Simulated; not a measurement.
# Zr3Si2: the cost of one run

Computed with an electronic-structure code (DFT PBE, scalar-relativistic, plane waves, PAW, unless a step's input says otherwise).

2 further runs of the same task are left out: 2 set aside as unsound or not needed. Runs told in other sessions of the task aren't counted.

### 1 The starting structure

Symmetry: P4/mbm, No. 127, tetragonal system. The conventional cell has a = 7.121 Å, b = 7.121 Å, c = 3.695 Å, α = 90.00°, β = 90.00°, γ = 90.00°. Zr (site symmetry m2m) is surrounded by 6 Si at 2.76 to 2.83 Å. Zr (site symmetry 4/m) has 4 Si at 2.83 Å and 8 Zr at 3.22 Å in its first shell of neighbours. Si (site symmetry m2m) has 1 Si at 2.47 Å and 8 Zr at 2.76 to 2.83 Å in its first shell of neighbours.

Coordinates:

```
CELL_PARAMETERS angstrom
7.12146 0.00000 0.00000
0.00000 7.12146 0.00000
0.00000 0.00000 3.69485
ATOMIC_POSITIONS crystal
Zr 0.17413 0.67413 0.50000
Zr 0.82587 0.32587 0.50000
Zr 0.32587 0.17413 0.50000
Zr 0.67413 0.82587 0.50000
Zr 0.00000 0.00000 0.00000
Zr 0.50000 0.50000 0.00000
Si 0.62241 0.12241 0.00000
Si 0.37759 0.87759 0.00000
Si 0.87759 0.62241 0.00000
Si 0.12241 0.37759 0.00000
```

It goes back to an entry of the Materials Project, which need not be the stable form.

It is the result of an earlier relaxation at this level (volume 18.74 Å³/atom; gap on the mesh: none (metal)).

Reference energy of this cell: -27655.2167 eV (10 atoms, 6×6×10 mesh, zero smearing).

### 2 Cell: Si and Zr exchanged on 5 pairs of sites drawn at random in a supercell of the crystal

In a supercell of the relaxed crystal with 20 atoms, 5 Si and as many Zr trade places (62 % of the Si sites); all atoms are shaken by 0.02 Å.

The cell holds 12 Zr, 8 Si: a = 7.390 Å, b = 8.023 Å, c = 8.023 Å, α = 77.75°, β = 62.58°, γ = 62.58°.

### 3 Relaxation without symmetry, coarse mesh

A cheap relaxation: coarse mesh, no symmetry, loose thresholds.

The input, input.yaml:

```yaml
crystal:
  lattice:
    - [0.0, 0.0, 7.3897020225]
    - [0.0, 7.1214627234, 3.6948510112]
    - [-7.1214627234, 0.0, 3.6948510112]
  atoms:
    - { symbol: Zr, position: [0.9976092658, 0.6745114077, 0.8259005352] }
    - { symbol: Si, position: [0.499573395, 0.6720513478, 0.8274223587] }
    - { symbol: Si, position: [0.5027534076, 0.3238864681, 0.1734157799] }
    - { symbol: Zr, position: [0.9948570969, 0.326873358, 0.1814052947] }
    - { symbol: Zr, position: [0.3339995584, 0.1708862817, 0.6684583328] }
    - { symbol: Zr, position: [0.8300325871, 0.1728097419, 0.6728923438] }
    - { symbol: Zr, position: [0.1757062754, 0.8217400892, 0.3254318462] }
    - { symbol: Zr, position: [0.6691218826, 0.8278414364, 0.3297771854] }
    - { symbol: Si, position: [0.0030747679, 0.0012445625, 0.0008586693] }
    - { symbol: Si, position: [0.4973961332, 0.9992731641, 0.0035023361] }
    - { symbol: Si, position: [0.9946014479, 0.5025155155, 0.503111019] }
    - { symbol: Zr, position: [0.5006617221, 0.4972869356, 0.4994375271] }
    - { symbol: Zr, position: [0.2473225585, 0.1218031192, 0.3759687377] }
    - { symbol: Si, position: [0.7493033073, 0.1239546517, 0.379672301] }
    - { symbol: Zr, position: [0.7521611732, 0.875060383, 0.6204925732] }
    - { symbol: Si, position: [0.254242864, 0.8791098278, 0.6209633593] }
    - { symbol: Zr, position: [0.1204786298, 0.6227592694, 0.1315977994] }
    - { symbol: Zr, position: [0.6293854758, 0.6193041738, 0.125164823] }
    - { symbol: Zr, position: [0.8763017705, 0.376864218, 0.8757896033] }
    - { symbol: Si, position: [0.3754058383, 0.3776374514, 0.8781745084] }
  symmetry: { detect: false }
basis:
  ecutwfc: 420
kpoints:
  mp_grid: { grid: [2, 2, 2], shift: [0.5, 0.5, 0.5] }
hamiltonian:
  xc: pbe
scf:
  occupations: { method: gaussian, width: 0.1 }
  lower_state_search: "off"
output:
  forces: true
  stress: true
  eigenvalues: true
relax:
  adjacent_minimum: "off"
  f_tol: 0.04
  max_steps: 50
  cell: { stress_tol: 0.3 }
```

Command:

```
dft run input.yaml --threads 4 --pin off --max-ram 9216MiB --backend cpu --events-out ev --progress --plain --runs-dir out
```

What time and memory should one allow on 4 threads of Arm Neoverse V1, shared host?

About 2.2 min, with a peak of 1.1 GiB.
